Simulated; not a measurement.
# HfRu (CsCl type): a single-point run

Wanted: a converged single-point run for HfRu (CsCl type), and a check of what comes out. The structure is shown as the input types it.

Computed with an electronic-structure code (DFT PBE, scalar-relativistic, plane waves, PAW, unless a step's input says otherwise).

## 1. The system as given

The structure is cubic, space group Pm-3m (No. 221). Conventional cell: a = 3.247 Å, b = 3.247 Å, c = 3.247 Å, α = 90.00°, β = 90.00°, γ = 90.00°. Hf (site symmetry m-3m) has 8 Ru at 2.81 Å as nearest neighbours. Ru (site symmetry m-3m) is surrounded by 8 Hf at 2.81 Å.

Structure file:

```
CELL_PARAMETERS angstrom
3.24674 0.00000 0.00000
0.00000 3.24674 0.00000
0.00000 0.00000 3.24674
ATOMIC_POSITIONS crystal
Hf 0.00000 0.00000 0.00000
Ru 0.50000 0.50000 0.50000
```

## 2. The calculation

Input file input.yaml:

```yaml
crystal:
  lattice:
    - [3.2467352747, 0.0, 0.0]
    - [0.0, 3.2467352747, 0.0]
    - [0.0, 0.0, 3.2467352747]
  atoms:
    - { symbol: Hf, position: [0.0, 0.0, 0.0], spin: 2.0 }
    - { symbol: Ru, position: [0.5, 0.5, 0.5] }
basis:
  ecutwfc: 420
  ecutrho_ratio: 4
kpoints:
  mp_grid: { grid: [10, 10, 10] }
hamiltonian:
  xc: pbe
scf:
  occupations: { method: gaussian, width: 0.05 }
  max_iter: 75
output:
  forces: true
  stress: true
```

The run is started by

```sh
$ dft run input.yaml --threads 2 --pin off --max-ram 2662MiB --backend cpu --events-out ev --progress --plain --runs-dir out
```

**Question.** How will this run end, and is anything wrong with its input?

The run ended at the input check. It says: «inconsistent input (magnetization.spin_polarized): false but per-atom `spin:`, `per_species`, `initial_magnetization`, `magnetic_field`, or `spin_locking` is set»

Starting moments are given, but spin polarisation is off.

The cure: make the spin settings agree.
